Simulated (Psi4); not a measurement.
# RbI (SMILES [Rb][I]): CCD/def2-SVP (Cholesky decomposition, core potential, Cholesky for correlation)

Aim: the energy change on altering one bond length of RbI at CCD/def2-SVP (Cholesky decomposition, core potential, Cholesky for correlation), from 2 runs. 

The calculation is run with Psi4 1.11.

2 further runs of the same task are left out: 1 that didn't finish, 1 set aside as unsound or not needed.

## 1. The structure to begin with

RbI has 2 atoms, charge 0, and is taken as a singlet. As SMILES, `[Rb][I]`. Geometry: the measured bond length.

Bond lengths: Rb1–I2 3.177 Å.

## 2. A single-point energy at CCD/def2-SVP (Cholesky decomposition, core potential, Cholesky for correlation)

The input, job.json:

```json
{
 "schema_name": "qcschema_input",
 "schema_version": 1,
 "molecule": {
  "schema_name": "qcschema_molecule",
  "schema_version": 2,
  "symbols": ["Rb", "I"],
  "geometry": [0.0, 0.0, 0.0, 0.0, 0.0, 6.00343124],
  "molecular_charge": 0,
  "molecular_multiplicity": 1
 },
 "driver": "energy",
 "model": {
  "method": "ccd",
  "basis": "def2-SVP"
 },
 "keywords": {
  "scf_type": "cd",
  "num_frozen_docc": 4,
  "cc_type": "cd"
 }
}
```

The run is started by

```
$ psi4 --qcschema job.json -n 1 --memory 1600MB
```

stdout:

```text
[...]
    !!!  WARNING: ECP capability is in beta. Please check occupations closely.  !!!
[...]
  Running in c2v symmetry.
[...]
  Nuclear repulsion =   37.478567006957171
[...]
  Multiplicity = 1
[...]
  Nalpha       = 17
  Nbeta        = 17
[...]
    Number of basis functions: 50
[...]
   @RHF iter   1:  -320.40532683668732   -4.06783e+00   1.58678e-02 DIIS/ADIIS
[...]
   @RHF iter  10:  -320.54683877774306   -6.76437e-12   5.76726e-09 DIIS
[...]
    Orbital Energies [Eh]
    ---------------------
    Doubly Occupied:
       1A1    -7.617209     2A1    -5.466400     1B1    -5.465284
       1B2    -5.465276     3A1    -2.160261     2B2    -2.159855
       2B1    -2.159851     1A2    -2.158793     4A1    -2.158764
       5A1    -1.595732     6A1    -0.834921     3B1    -0.830348
       3B2    -0.830348     7A1    -0.758730     8A1    -0.290754
       4B1    -0.279726     4B2    -0.279691
[...]
  @RHF Final Energy:  -320.54683877774306
   => Energetics <=
    Nuclear Repulsion Energy =             37.4785670069571708
    One-Electron Energy =                -635.0269246741945608
    Two-Electron Energy =                 277.0015188894943208
    Total Energy =                       -320.5468387777430621
[...]
 Multipole Moments:
 ------------------------------------------------------------------------------------
     Multipole            Electronic (a.u.)      Nuclear  (a.u.)        Total (a.u.)
 ------------------------------------------------------------------------------------
 L = 1.  Multiply by 2.5417464519 to convert [e a0] to [Debye]
 Dipole X            :          0.0000000            0.0000000            0.0000000
 Dipole Y            :          0.0000000            0.0000000            0.0000000
 Dipole Z            :        -32.6324708           27.7943336           -4.8381372
 Magnitude           :                                                    4.8381372
[...]
	CD-MP2 Total Energy (a.u.)         :  -320.71809584276343
[...]
```

The result, in JSON:

```text
{
 "driver": "energy",
 "model": {
  "method": "ccd",
  "basis": "def2-SVP"
 },
 "success": true,
 "return_result": -320.72873317984886,
 "properties": {
  "calcinfo_nbasis": 50,
  "calcinfo_nmo": 50,
  "calcinfo_nalpha": 17,
  "calcinfo_nbeta": 17,
  "calcinfo_natom": 2,
  "nuclear_repulsion_energy": 37.47856700695717,
  "return_energy": -320.72873317984886,
  "scf_one_electron_energy": -635.0269246741946,
  "scf_two_electron_energy": 277.0015188894943,
  "scf_dipole_moment": [0.0, 0.0, -4.838137201690458],
  "scf_total_energy": -320.54683877774306,
  "scf_iterations": 10,
  "mp2_singles_energy": 0.0,
  "mp2_doubles_energy": -0.17125706502035148,
  "mp2_correlation_energy": -0.1712570650203702,
  "mp2_total_energy": -320.71809584276343
 }
}
```

Run time: 4.5 s. Hardware: 1 thread of Intel Xeon Platinum 8259CL at 2.50GHz (Skylake/Cascade Lake), shared host; peak memory 0.21 GiB.

## 3. The distorted shape at the same level

The input, irb.xyz:

```xyz
2
IRb
Rb     0.000000     0.000000     0.317679
I      0.000000     0.000000     3.176879
```

The input, calc.py:

```python
import psi4

psi4.set_memory(1600000000)
psi4.set_num_threads(1)
psi4.core.set_output_file('irb.out', False)

with open('irb.xyz') as f:
    atoms = ''.join(f.readlines()[2:])
geom = psi4.geometry('0 1\n' + atoms + '')

psi4.set_options(dict(basis='def2-SVP', scf_type='cd', num_frozen_docc=4, cc_type='cd'))

result, w = psi4.energy('ccd', return_wfn=True)
print(f'total energy {result:.8f} hartree = {result * 27.211386:.5f} eV')
```

The run is started by

```
$ python calc.py
```

irb.out:

```text
[...]
    !!!  WARNING: ECP capability is in beta. Please check occupations closely.  !!!
[...]
  Running in c2v symmetry.
[...]
  Nuclear repulsion =   41.642722580004900
[...]
  Multiplicity = 1
[...]
  Nalpha       = 17
  Nbeta        = 17
[...]
    Number of basis functions: 50
[...]
   @RHF iter   1:  -320.37860355759642   -3.93700e+00   1.63686e-02 ADIIS/DIIS
[...]
   @RHF iter  10:  -320.52825007198715   -6.19593e-12   8.02039e-09 DIIS
[...]
    Orbital Energies [Eh]
    ---------------------
    Doubly Occupied:
       1A1    -7.624780     2A1    -5.474064     1B2    -5.472936
       1B1    -5.472928     3A1    -2.168241     2B1    -2.167688
       2B2    -2.167684     1A2    -2.166759     4A1    -2.166730
       5A1    -1.583246     6A1    -0.845870     3B1    -0.817513
       3B2    -0.817513     7A1    -0.753639     8A1    -0.295419
       4B2    -0.292007     4B1    -0.291971
[...]
  @RHF Final Energy:  -320.52825007198715
   => Energetics <=
    Nuclear Repulsion Energy =             41.6427225800049001
    One-Electron Energy =                -643.1839676775741736
    Two-Electron Energy =                 281.0129950255820859
    Total Energy =                       -320.5282500719871450
[...]
 Multipole Moments:
 ------------------------------------------------------------------------------------
     Multipole            Electronic (a.u.)      Nuclear  (a.u.)        Total (a.u.)
 ------------------------------------------------------------------------------------
 L = 1.  Multiply by 2.5417464519 to convert [e a0] to [Debye]
 Dipole X            :          0.0000000            0.0000000            0.0000000
 Dipole Y            :          0.0000000            0.0000000            0.0000000
 Dipole Z            :        -29.3022484           25.0149781           -4.2872702
 Magnitude           :                                                    4.2872702
[...]
	CD-MP2 Total Energy (a.u.)         :  -320.70268167135794
[...]
```

The script printed:

```text
total energy -320.71286161 hartree = -8727.04147 eV
```

Run time: 4.5 s. Hardware: 1 thread of Intel Xeon Platinum 8259CL at 2.50GHz (Skylake/Cascade Lake), shared host; peak memory 0.2 GiB.

## 4. Summary of results

Level: CCD/def2-SVP (Cholesky decomposition, core potential, Cholesky for correlation), 4 core orbitals frozen.

| quantity | value |
| --- | --- |
| first shape: total energy | -320.72873 Eh |
| first shape: HOMO energy (Hartree–Fock orbitals) | -7.61 eV |
| first shape: LUMO energy (Hartree–Fock orbitals) | -0.41 eV |
| first shape: HOMO–LUMO gap (Hartree–Fock orbitals) | 7.20 eV |
| first shape: correlation energy (4 core orbitals frozen) | -181.9 mEh |
| distorted shape: total energy | -320.71286 Eh |
| distorted shape: HOMO energy (Hartree–Fock orbitals) | -7.94 eV |
| distorted shape: LUMO energy (Hartree–Fock orbitals) | -0.27 eV |
| distorted shape: HOMO–LUMO gap (Hartree–Fock orbitals) | 7.68 eV |
| distorted shape: correlation energy (4 core orbitals frozen) | -184.6 mEh |
| energy change with the Rb1–I2 bond shortened from 3.177 to 2.859 Å | 0.432 eV |

In words: With the Rb1–I2 bond shortened from 3.177 to 2.859 Å the energy rises by 0.43 eV (10.0 kcal/mol). The first shape isn't relaxed at this level, so the change isn't measured from a minimum.
